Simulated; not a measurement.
# Cd: one candidate structure, part 3 of 3

Where does Cd go from the start given, alpha-gallium type (Cmce, No. 64)?

DFT PBE, scalar-relativistic, plane waves, PAW. The steps go on from the part before.

## Step 5: Second relaxation, mesh chosen anew

Input file input.yaml:

```yaml
crystal:
  lattice:
    - [2.7537224556, -2.8554842184, 0.0]
    - [2.7537224556, 2.8554842184, 0.0]
    - [0.0, 0.0, 5.9152584874]
  atoms:
    - { symbol: Cd, position: [0.2499765635, 0.7500234365, 0.1250042099] }
    - { symbol: Cd, position: [0.7499765635, 0.2500234365, 0.3749957901] }
    - { symbol: Cd, position: [0.7500234365, 0.2499765635, 0.8749957901] }
    - { symbol: Cd, position: [0.2500234365, 0.7499765635, 0.6250042099] }
basis:
  ecutwfc: 420
kpoints:
  mp_grid: { grid: [12, 12, 8] }
hamiltonian:
  xc: pbe
scf:
  occupations: { method: gaussian, width: 0.1 }
output:
  forces: true
  stress: true
  eigenvalues: true
relax:
  adjacent_minimum: "off"
  f_tol: 0.01
  max_steps: 80
  cell: { stress_tol: 0.05 }
```

What it wrote:

```text
Warning: RAYON_NUM_THREADS=1 ignored (pool sized by the plan → 1); use --threads N
Engine: dft, x86_64-unknown-linux-gnu
Pseudopotentials: kind: paw
Pseudopotential: Cd, paw, valence charge 20, recommended cutoff 420 eV (normal), Cd.paw
Functional definition: PBE
  parameter kappa = 0.804
  parameter beta = 0.06672455060314922
  exchange = pbe_x(kappa = kappa, mu = beta*pi^2/3)
  correlation = pbe_c(beta = beta)
Crystal: 4 atoms, lattice volume = 93.026 Å³
Basis set: ecut = 420 eV, 1819 PW (Γ), exchange–correlation on 54×54×80 points (8 copies of the dense FFT grid, shifted against one another)
Bands: 48, of which v1, the nominal top of the filled ones, is band 40 counted from 1 (39 counted from 0)
Symmetry: 8 space group operations
Space group: Cmce (ITA 64), of the structure as read, at distance tolerance 4.5e-5 Å
k-points: 215 of 1152
Non-local potential: Cd, projectors of the file, l = 0: 3, l = 1: 2, l = 2: 2, l = 3: 1
PAW form: soft (Blöchl's): semilocal exchange-correlation on the pseudo side does not see the compensation charge
PAW one-centre angular grid: Cd, 590 points (default); XC on 64 Gauss nodes
Initial density: superposition of atomic densities (neutral atoms: chi_scale 0, normalization atom), corrected by the library's trained network
Initial wavefunctions: pseudopotential atomic-orbital guess
Functional: x = pbe(κ = 0.804, μ = 0.2195149727645171), c = pbe(β = 0.06672455060314922)
SCF iter   1: F=—  HF=-33017.806779 eV  |F-HF|=—  |Δ(HF+E_count)|=         —  Δρ=6.22e-4  dr2=3.79e-4  ethr=1.77e-3  ⟨swp⟩=6.3  Hψ=35433  notcnv=0  defer=50
preconditioner: auto → Kerker (q_TF=auto, 2.661 Å⁻¹)  [metal: Δε(μ)=0.007 eV  Ē_g=12.488 eV  σ=0.100 eV  W_gap=0.04  n_scr=36 (ndim 8)  ℏωp=26.7 eV  f_vac=0.000  D(μ)=1.41/eV (n_scr^D=6)]
SCF iter   2: F=—  HF=-33017.807644 eV  |F-HF|=—  |Δ(HF+E_count)|=   8.65e-4  Δρ=3.90e-4  dr2=1.65e-4  ethr=4.74e-7  ⟨swp⟩=2.3  Hψ=20586  notcnv=0  defer=62
SCF iter   3: F=—  HF=-33017.807640 eV  |F-HF|=—  |Δ(HF+E_count)|=   3.75e-6  Δρ=7.94e-5  dr2=8.88e-6  ethr=2.06e-7  ⟨swp⟩=2.3  Hψ=14642  notcnv=0  defer=62
SCF iter   4: F=—  HF=-33017.807612 eV  |F-HF|=—  |Δ(HF+E_count)|=   2.74e-5  Δρ=2.53e-5  dr2=3.29e-7  ethr=1.11e-8  ⟨swp⟩=2.2  Hψ=13944  notcnv=0  defer=62
iter 5 did not close the SCF: its close was put off for the readings that it lacked (scf_convergence_deferred on its scf_iter line)
SCF iter   5: F=-33017.807613 eV  HF=-33017.807613 eV  |F-HF|=5.90e-9  |Δ(HF+E_count)|=   3.44e-7  Δρ=5.99e-6  dr2=3.71e-8  ethr=4.12e-10  ⟨swp⟩=2.0  Hψ=14846  notcnv=0  defer=62
SCF iter   6: F=-33017.807613 eV  HF=-33017.807613 eV  |F-HF|=2.86e-9  |Δ(HF+E_count)|=   7.31e-9  Δρ=3.44e-6  dr2=6.49e-9  ethr=4.64e-11  ⟨swp⟩=5.6  Hψ=38079  notcnv=0
SCF 1 converged in 6 iterations: F = -33017.807613 eV  dr2 = 6.49e-9
relax step   1: F+E_penalty+E_count = -33017.80761280 eV  Δ(F+E_penalty+E_count) = +0.000e0 eV  max|allowed force component| = 1.177e-4 eV/Å  Δτ_max = 0.0000 Å  P = +0.097 GPa  Ω = 93.026 Å³  (6 SCF iters, dr2 threshold 1.00e-7 eV, accepted)
Crystal: 4 atoms, lattice volume = 93.355 Å³
Basis set: ecut = 420 eV, 1827 PW (Γ), exchange–correlation on 54×54×80 points (8 copies of the dense FFT grid, shifted against one another)
Initial density: handed on by an earlier stage of this run
Initial wavefunctions: those handed on with the density
iter 1 solved again at ethr=3.99e-8 eV; its pass at ethr=3.10e-3 eV (dr2=3.19e-5 eV) is discarded
SCF iter   1: F=—  HF=-33017.808890 eV  |F-HF|=—  |Δ(HF+E_count)|=         —  Δρ=1.69e-4  dr2=3.06e-5  ethr=3.99e-8  ⟨swp⟩=3.0  Hψ=50262  notcnv=0
preconditioner: auto → Kerker (q_TF=auto, 2.659 Å⁻¹)  [metal: Δε(μ)=0.018 eV  Ē_g=12.476 eV  σ=0.100 eV  W_gap=0.10  n_scr=36 (ndim 8)  ℏωp=26.6 eV  f_vac=0.000  D(μ)=1.39/eV (n_scr^D=6)]
SCF iter   2: F=—  HF=-33017.808868 eV  |F-HF|=—  |Δ(HF+E_count)|=   2.23e-5  Δρ=1.04e-4  dr2=1.27e-5  ethr=3.82e-8  ⟨swp⟩=1.0  Hψ=10321  notcnv=0
SCF iter   3: F=—  HF=-33017.808868 eV  |F-HF|=—  |Δ(HF+E_count)|=   6.46e-8  Δρ=3.23e-5  dr2=1.46e-6  ethr=1.59e-8  ⟨swp⟩=1.8  Hψ=14513  notcnv=0
SCF iter   4: F=-33017.808868 eV  HF=-33017.808868 eV  |F-HF|=1.00e-8  |Δ(HF+E_count)|=   1.48e-8  Δρ=8.56e-6  dr2=6.90e-8  ethr=5.00e-10  ⟨swp⟩=5.1  Hψ=37462  notcnv=0
SCF 2 converged in 4 iterations: F = -33017.808868 eV  dr2 = 6.90e-8
relax step   2: F+E_penalty+E_count = -33017.80886798 eV  Δ(F+E_penalty+E_count) = -1.255e-3 eV  max|allowed force component| = 7.849e-5 eV/Å  Δτ_max = 0.0000 Å  P = +0.009 GPa  Ω = 93.355 Å³  energy of the carried Pulay correction = -1.171e-4 eV  (4 SCF iters, dr2 threshold 4.00e-7 eV, accepted)
Crystal: 4 atoms, lattice volume = 93.208 Å³
Basis set: ecut = 420 eV, 1839 PW (Γ), exchange–correlation on 54×54×80 points (8 copies of the dense FFT grid, shifted against one another)
iter 1 solved again at ethr=5.56e-7 eV; its pass at ethr=3.10e-3 eV (dr2=4.45e-4 eV) is discarded
SCF iter   1: F=—  HF=-33017.809349 eV  |F-HF|=—  |Δ(HF+E_count)|=         —  Δρ=6.62e-4  dr2=4.63e-4  ethr=5.56e-7  ⟨swp⟩=2.5  Hψ=50347  notcnv=0
preconditioner: auto → Kerker (q_TF=auto, 2.660 Å⁻¹)  [metal: Δε(μ)=0.019 eV  Ē_g=12.492 eV  σ=0.100 eV  W_gap=0.11  n_scr=28 (ndim 8)  ℏωp=26.6 eV  f_vac=0.000  D(μ)=1.36/eV (n_scr^D=6)]
SCF iter   2: F=—  HF=-33017.809356 eV  |F-HF|=—  |Δ(HF+E_count)|=   6.66e-6  Δρ=4.38e-4  dr2=2.30e-4  ethr=5.56e-7  ⟨swp⟩=1.0  Hψ=10320  notcnv=0
SCF iter   3: F=—  HF=-33017.809352 eV  |F-HF|=—  |Δ(HF+E_count)|=   3.53e-6  Δρ=1.30e-4  dr2=1.98e-5  ethr=2.88e-7  ⟨swp⟩=1.5  Hψ=10524  notcnv=0
SCF iter   4: F=—  HF=-33017.809319 eV  |F-HF|=—  |Δ(HF+E_count)|=   3.30e-5  Δρ=3.70e-5  dr2=1.15e-6  ethr=2.47e-8  ⟨swp⟩=2.0  Hψ=15333  notcnv=0
SCF iter   5: F=-33017.809319 eV  HF=-33017.809319 eV  |F-HF|=1.77e-8  |Δ(HF+E_count)|=   7.52e-8  Δρ=6.52e-6  dr2=2.41e-8  ethr=2.50e-10  ⟨swp⟩=5.3  Hψ=40077  notcnv=0
SCF 3 converged in 5 iterations: F = -33017.809319 eV  dr2 = 2.41e-8
relax step   3: F+E_penalty+E_count = -33017.80931901 eV  Δ(F+E_penalty+E_count) = -4.510e-4 eV  max|allowed force component| = 4.754e-5 eV/Å  Δτ_max = 0.0001 Å  P = +0.374 GPa  Ω = 93.208 Å³  energy of the carried Pulay correction = -4.475e-5 eV  (5 SCF iters, dr2 threshold 2.00e-7 eV, accepted)
Crystal: 4 atoms, lattice volume = 94.044 Å³
Basis set: ecut = 420 eV, 1847 PW (Γ), exchange–correlation on 54×54×80 points (8 copies of the dense FFT grid, shifted against one another)
iter 1 solved again at ethr=3.40e-7 eV; its pass at ethr=3.10e-3 eV (dr2=2.72e-4 eV) is discarded
SCF iter   1: F=—  HF=-33017.810507 eV  |F-HF|=—  |Δ(HF+E_count)|=         —  Δρ=4.99e-4  dr2=2.36e-4  ethr=3.40e-7  ⟨swp⟩=2.0  Hψ=46771  notcnv=0
preconditioner: auto → Kerker (q_TF=auto, 2.656 Å⁻¹)  [metal: Δε(μ)=0.025 eV  Ē_g=12.449 eV  σ=0.100 eV  W_gap=0.14  n_scr=28 (ndim 8)  ℏωp=26.5 eV  f_vac=0.000  D(μ)=1.46/eV (n_scr^D=6)]
SCF iter   2: F=—  HF=-33017.810427 eV  |F-HF|=—  |Δ(HF+E_count)|=   7.95e-5  Δρ=2.12e-4  dr2=4.76e-5  ethr=2.94e-7  ⟨swp⟩=2.3  Hψ=13937  notcnv=0
SCF iter   3: F=—  HF=-33017.810416 eV  |F-HF|=—  |Δ(HF+E_count)|=   1.13e-5  Δρ=7.70e-5  dr2=5.28e-6  ethr=5.95e-8  ⟨swp⟩=2.1  Hψ=13320  notcnv=0
SCF iter   4: F=-33017.810416 eV  HF=-33017.810416 eV  |F-HF|=2.35e-8  |Δ(HF+E_count)|=   2.82e-7  Δρ=2.02e-5  dr2=2.63e-7  ethr=5.00e-10  ⟨swp⟩=3.1  Hψ=35590  notcnv=0
SCF 4 converged in 4 iterations: F = -33017.810416 eV  dr2 = 2.63e-7
relax step   4: F+E_penalty+E_count = -33017.81041634 eV  Δ(F+E_penalty+E_count) = -1.097e-3 eV  max|allowed force component| = 1.915e-5 eV/Å  Δτ_max = 0.0000 Å  P = -0.133 GPa  Ω = 94.044 Å³  energy of the carried Pulay correction = -3.589e-4 eV  (4 SCF iters, dr2 threshold 4.00e-7 eV, accepted)
Crystal: 4 atoms, lattice volume = 93.586 Å³
Basis set: ecut = 420 eV, 1835 PW (Γ), exchange–correlation on 54×54×80 points (8 copies of the dense FFT grid, shifted against one another)
iter 1 solved again at ethr=1.34e-7 eV; its pass at ethr=3.10e-3 eV (dr2=1.07e-4 eV) is discarded
SCF iter   1: F=—  HF=-33017.810861 eV  |F-HF|=—  |Δ(HF+E_count)|=         —  Δρ=2.87e-4  dr2=9.85e-5  ethr=1.34e-7  ⟨swp⟩=2.4  Hψ=49152  notcnv=0
preconditioner: auto → Kerker (q_TF=auto, 2.658 Å⁻¹)  [metal: Δε(μ)=0.008 eV  Ē_g=12.463 eV  σ=0.100 eV  W_gap=0.04  n_scr=28 (ndim 8)  ℏωp=26.6 eV  f_vac=0.000  D(μ)=1.46/eV (n_scr^D=6)]
SCF iter   2: F=—  HF=-33017.810838 eV  |F-HF|=—  |Δ(HF+E_count)|=   2.37e-5  Δρ=1.68e-4  dr2=4.03e-5  ethr=1.23e-7  ⟨swp⟩=1.0  Hψ=10320  notcnv=0
SCF iter   3: F=—  HF=-33017.810821 eV  |F-HF|=—  |Δ(HF+E_count)|=   1.62e-5  Δρ=5.86e-5  dr2=5.27e-6  ethr=5.04e-8  ⟨swp⟩=1.0  Hψ=10320  notcnv=0
SCF iter   4: F=—  HF=-33017.810821 eV  |F-HF|=—  |Δ(HF+E_count)|=   6.53e-7  Δρ=1.32e-5  dr2=1.80e-7  ethr=6.59e-9  ⟨swp⟩=2.1  Hψ=15319  notcnv=0
SCF iter   5: F=-33017.810821 eV  HF=-33017.810821 eV  |F-HF|=9.39e-10  |Δ(HF+E_count)|=   4.03e-8  Δρ=3.60e-6  dr2=6.76e-9  ethr=1.05e-10  ⟨swp⟩=4.1  Hψ=33118  notcnv=0
SCF 5 converged in 5 iterations: F = -33017.810821 eV  dr2 = 6.76e-9
relax step   5: F+E_penalty+E_count = -33017.81082075 eV  Δ(F+E_penalty+E_count) = -4.044e-4 eV  max|allowed force component| = 4.205e-7 eV/Å  Δτ_max = 0.0000 Å  P = +0.064 GPa  Ω = 93.586 Å³  energy of the carried Pulay correction = -1.920e-4 eV  (5 SCF iters, dr2 threshold 8.41e-8 eV, accepted)
Crystal: 4 atoms, lattice volume = 93.787 Å³
iter 1 solved again at ethr=3.25e-8 eV; its pass at ethr=3.10e-3 eV (dr2=2.60e-5 eV) is discarded
SCF iter   1: F=—  HF=-33017.810845 eV  |F-HF|=—  |Δ(HF+E_count)|=         —  Δρ=1.19e-4  dr2=1.87e-5  ethr=3.25e-8  ⟨swp⟩=3.0  Hψ=46316  notcnv=0
preconditioner: auto → Kerker (q_TF=auto, 2.657 Å⁻¹)  [metal: Δε(μ)=0.033 eV  Ē_g=12.460 eV  σ=0.100 eV  W_gap=0.19  n_scr=28 (ndim 8)  ℏωp=26.6 eV  f_vac=0.000  D(μ)=1.42/eV (n_scr^D=6)]
SCF iter   2: F=—  HF=-33017.810826 eV  |F-HF|=—  |Δ(HF+E_count)|=   1.92e-5  Δρ=7.60e-5  dr2=8.36e-6  ethr=2.33e-8  ⟨swp⟩=1.0  Hψ=10320  notcnv=0
SCF iter   3: F=—  HF=-33017.810825 eV  |F-HF|=—  |Δ(HF+E_count)|=   1.18e-6  Δρ=2.45e-5  dr2=9.03e-7  ethr=1.05e-8  ⟨swp⟩=1.0  Hψ=10348  notcnv=0
SCF iter   4: F=—  HF=-33017.810825 eV  |F-HF|=—  |Δ(HF+E_count)|=   1.23e-7  Δρ=5.83e-6  dr2=3.37e-8  ethr=1.13e-9  ⟨swp⟩=2.0  Hψ=15427  notcnv=0
SCF iter   5: F=-33017.810825 eV  HF=-33017.810825 eV  |F-HF|=2.84e-10  |Δ(HF+E_count)|=   5.02e-9  Δρ=1.49e-6  dr2=1.37e-9  ethr=2.73e-11  ⟨swp⟩=4.1  Hψ=30828  notcnv=0
SCF 6 converged in 5 iterations: F = -33017.810825 eV  dr2 = 1.37e-9
relax step   6: F+E_penalty+E_count = -33017.81082462 eV  Δ(F+E_penalty+E_count) = -3.872e-6 eV  max|allowed force component| = 1.656e-7 eV/Å  Δτ_max = 0.0000 Å  P = -0.006 GPa  Ω = 93.787 Å³  energy of the carried Pulay correction = -2.647e-4 eV  (5 SCF iters, dr2 threshold 2.19e-8 eV, accepted)
Initial wavefunctions: pseudopotential atomic-orbital guess (no wavefunctions were taken with the density)
iter 1 solved again at ethr=4.20e-9 eV; its pass at ethr=3.10e-3 eV (dr2=3.36e-6 eV) is discarded
SCF iter   1: F=—  HF=-33017.811052 eV  |F-HF|=—  |Δ(HF+E_count)|=         —  Δρ=5.62e-5  dr2=4.99e-7  ethr=4.20e-9  ⟨swp⟩=3.7  Hψ=61640  notcnv=0
preconditioner: auto → Kerker (q_TF=auto, 2.657 Å⁻¹)  [metal: Δε(μ)=0.034 eV  Ē_g=12.459 eV  σ=0.100 eV  W_gap=0.19  n_scr=28 (ndim 8)  ℏωp=26.6 eV  f_vac=0.000  D(μ)=1.42/eV (n_scr^D=6)]
SCF iter   2: F=—  HF=-33017.811031 eV  |F-HF|=—  |Δ(HF+E_count)|=   2.06e-5  Δρ=2.98e-5  dr2=1.39e-7  ethr=6.23e-10  ⟨swp⟩=2.0  Hψ=16781  notcnv=0
SCF iter   3: F=—  HF=-33017.811031 eV  |F-HF|=—  |Δ(HF+E_count)|=   2.09e-7  Δρ=2.23e-6  dr2=1.04e-9  ethr=1.74e-10  ⟨swp⟩=2.2  Hψ=16091  notcnv=0
SCF iter   4: F=—  HF=-33017.811031 eV  |F-HF|=—  |Δ(HF+E_count)|=   1.38e-9  Δρ=3.99e-7  dr2=7.08e-11  ethr=1.30e-12  ⟨swp⟩=2.0  Hψ=18081  notcnv=0
SCF iter   5: F=-33017.811031 eV  HF=-33017.811031 eV  |F-HF|=7.28e-12  |Δ(HF+E_count)|=  1.09e-10  Δρ=8.16e-8  dr2=7.25e-12  ethr=1.00e-12  ⟨swp⟩=4.4  Hψ=30434  notcnv=0
SCF 7 converged in 5 iterations: F = -33017.811031 eV  dr2 = 7.25e-12
relax step   7: F+E_penalty+E_count = -33017.81103117 eV  Δ(F+E_penalty+E_count) = -2.066e-4 eV  max|allowed force component| = 1.688e-7 eV/Å  Δτ_max = 0.0000 Å  P = -0.009 GPa  Ω = 93.787 Å³  stress off target by 1.32e-2 GPa  SCF on the basis re-selected at this cell (its energy is not comparable with the rows above)  (5 SCF iters)
basis re-selected at this cell: Δ(F+E_penalty+E_count) = -2.066e-4 eV, ΔP = -0.003 GPa vs the last step (what re-selecting the basis moved, of the pressure what is left beyond the Pulay correction that the steps carried, after the strain that the cell walked since its last selection, with what the two solves' SCF thresholds leave and, on support functions, any second-order correction that the steps lacked; it is no measure of the basis error at this ecutwfc). This SCF's stress stands 1.32e-2 GPa from its target on what of the cell is left free (relax.cell.stress_tol is 5.00e-2 GPa) and its largest allowed force component is 1.69e-7 eV/Å (relax.f_tol is 1.00e-2 eV/Å): within both
SCF converged after 5 iterations
Free energy (F): -33017.811031 eV
Harris-Foulkes:  -33017.811031 eV  (|F-HF|=7.28e-12)
Internal energy: -33017.803930 eV  (E = F + TS)
E sigma→0 (E₀):  -33017.807481 eV
Entropy (-TS):   -0.007101 eV (-1.775 meV/atom)
Fermi energy:    13.112799 eV
--- Per-component energies (eV) ---
  E_band       = -1685.804605
  E_kinetic    = 2018.387507
  E_local      = -12344.969985  (includes V_loc(G=0)·N_el)
  E_nonlocal   = 128.037006
  E_hartree    = 5777.061731
  E_xc         = -707.875405
  E_vxc        = -887.783095  (∫ρ·V_xc dr)
  E_paw        = -16328.332870  (= ΣΔE_a)
  E_vpaw       = -2153.599524  (= ΣTr[D̂ρ^β])
  E_aug_tail   = 0.000052  (compensation charges beyond the density's cutoff)
  E_ewald      = -11560.111967
  E_smearing   = -0.007101  (= −TS)
  E_closure    = 0.000000  (closes the sum)
  Σ components = -33017.811031   (vs F -33017.811031, Δ=0.00e0)
--- Forces (eV/Å), atoms counted from 1 ---
  atom   1  Cd     0.00000000    -0.00000017    -0.00000016
  atom   2  Cd     0.00000000    -0.00000017     0.00000016
  atom   3  Cd     0.00000000     0.00000017     0.00000016
  atom   4  Cd     0.00000000     0.00000017    -0.00000016
  max |Σ_I F_I| component: 0.00e0 eV/Å
--- Stress (GPa, compression-positive) ---
       -0.001058       0.000000       0.000000
        0.000000      -0.011423       0.000000
        0.000000       0.000000      -0.013216
  P = ⅓ Tr σ = -0.0086 GPa (-0.086 kbar)
--- Band table (eV; the first three rows and the last of 215) ---
  k-point 0: bands = ["-89.7686", "-89.7659", "-89.7646", "-89.7646", "-50.8353", "-50.8353", "-50.8285", "-50.8284", "-50.8149", "-50.8149", "-50.8149", "-50.8149", "-50.8084", "-50.8082", "-50.7954", "-50.7866", "3.3843", "3.7100", "3.7864", "3.9004", "4.0661", "4.0661", "4.0670", "4.0670", "4.3386", "4.3386", "4.4445", "4.4445", "4.4658", "4.4686", "4.7259", "4.7259", "4.7514", "4.8962", "4.9271", "4.9294", "4.9878", "10.1887", "10.1887", "14.4062", "14.4150", "15.7468", "19.1079", "19.4837", "19.4837", "20.2538", "20.2538", "20.2569"]
  k-point 1: bands = ["-89.7684", "-89.7658", "-89.7649", "-89.7644", "-50.8345", "-50.8328", "-50.8282", "-50.8281", "-50.8170", "-50.8170", "-50.8131", "-50.8130", "-50.8085", "-50.8083", "-50.7970", "-50.7884", "3.4295", "3.7240", "3.7999", "3.9522", "4.0573", "4.0585", "4.1184", "4.1189", "4.2322", "4.3242", "4.4366", "4.4472", "4.4499", "4.5604", "4.6335", "4.7415", "4.7455", "4.8921", "4.8944", "4.9582", "4.9787", "8.9334", "11.5754", "14.5206", "14.5292", "15.7840", "18.4210", "19.0560", "19.0600", "19.1501", "20.7617", "21.3665"]
  k-point 2: bands = ["-89.7681", "-89.7656", "-89.7655", "-89.7644", "-50.8305", "-50.8272", "-50.8271", "-50.8271", "-50.8193", "-50.8192", "-50.8116", "-50.8115", "-50.8087", "-50.8085", "-50.8016", "-50.7935", "3.5596", "3.7649", "3.8398", "4.0881", "4.0891", "4.0897", "4.1223", "4.2045", "4.2132", "4.2132", "4.3949", "4.3975", "4.4676", "4.5228", "4.6676", "4.6889", "4.7277", "4.7949", "4.7968", "4.9512", "5.1588", "7.8236", "13.0799", "14.8558", "14.8640", "15.8993", "17.5764", "17.9547", "17.9597", "19.2778", "20.0272", "20.7323"]
  k-point 214: bands = ["-89.7659", "-89.7659", "-89.7659", "-89.7659", "-50.8257", "-50.8257", "-50.8256", "-50.8256", "-50.8132", "-50.8132", "-50.8131", "-50.8131", "-50.8085", "-50.8085", "-50.8084", "-50.8084", "4.0857", "4.0857", "4.0871", "4.0871", "4.1307", "4.1307", "4.1323", "4.1323", "4.3755", "4.3755", "4.3764", "4.3764", "4.4276", "4.4276", "4.4284", "4.4284", "4.5229", "4.5229", "4.5250", "4.5250", "11.3110", "11.3110", "11.3290", "11.3290", "12.3269", "12.3269", "12.3335", "12.3335", "20.8761", "20.8761", "20.8910", "20.8910"]
--- Relaxed structure (6 steps of the walk, 6 accepted, 1 SCFs on fresh bases) ---
  F+E_penalty+E_count = -33017.81103117 eV   max|allowed force component| = 1.688e-7 eV/Å   (the final SCF, on the basis selected at the relaxed cell)
  cell:  # Å, volume = 93.7867 Å³
    - [2.8281312013870834, -2.8313573302213917, -2.604729607877358e-18]
    - [2.8281312013870834, 2.8313573302213917, -2.604729607877413e-18]
    - [-5.595207639406647e-18, -5.631978828168763e-32, 5.856215704429152]
  atoms:
    - { symbol: Cd, position: [0.24999997134416208, 0.7500000286558379, 0.1250000163391405] }
    - { symbol: Cd, position: [0.7499999713441621, 0.2500000286558379, 0.3749999836608595] }
    - { symbol: Cd, position: [0.7500000286558379, 0.24999997134416208, 0.8749999836608592] }
    - { symbol: Cd, position: [0.2500000286558379, 0.7499999713441621, 0.6250000163391405] }
```

Run time: 2.9 min. Hardware: 1 thread of an x86-64 CPU, shared host; peak memory 0.88 GiB.

The steps of the relaxation:

| step | energy from step 1 (eV/cell) | largest force component (eV/Å) | pressure (GPa) | volume (Å³) |
| --- | --- | --- | --- | --- |
| 1 | 0.0000 | 0.0001 | 0.10 | 93.03 |
| 2 | -0.0013 | 0.0001 | 0.01 | 93.36 |
| 3 | -0.0017 | 0.0000 | 0.37 | 93.21 |
| 4 | -0.0028 | 0.0000 | -0.13 | 94.04 |
| 5 | -0.0032 | 0.0000 | 0.06 | 93.59 |
| 6 | -0.0032 | 0.0000 | -0.01 | 93.79 |
| 7 | -0.0034 | 0.0000 | -0.01 | 93.79 |

Step 1 is the start. Step 7 repeats the geometry before it on a plane-wave basis chosen anew for that cell, so its energy need not be comparable with the rows above.

|  | before | after | change |
| --- | --- | --- | --- |
| a (Å) | 3.967 | 4.002 | +0.9 % |
| b (Å) | 3.967 | 4.002 | +0.9 % |
| c (Å) | 5.915 | 5.856 | -1.0 % |
| γ (°) | 92.08 | 90.07 | -2.2 % |
| volume (Å³/atom) | 23.26 | 23.45 | +0.8 % |
| shortest distance (Å) | 2.958 | 2.928 | -1.0 % |
| space group (0.01 Å) | Fmmm | I4/mmm | changed |

The run keeps the 8 symmetry operations of the start, so it could not have lowered the symmetry.

## Step 6: Results

What follows sums up all 3 parts. Changes of volume or cell count from the first structure of part 1.

| quantity | value |
| --- | --- |
| cell (conventional) | a = 4.002 Å, b = 4.002 Å, c = 2.928 Å, α = 90.00°, β = 90.00°, γ = 90.00° |
| space group | I4/mmm (No. 139) |
| volume | 23.45 Å³/atom |
| gap on the mesh | none (metal) |

In words: The structure ended in another space group than at the start: Cmce to I4/mmm.
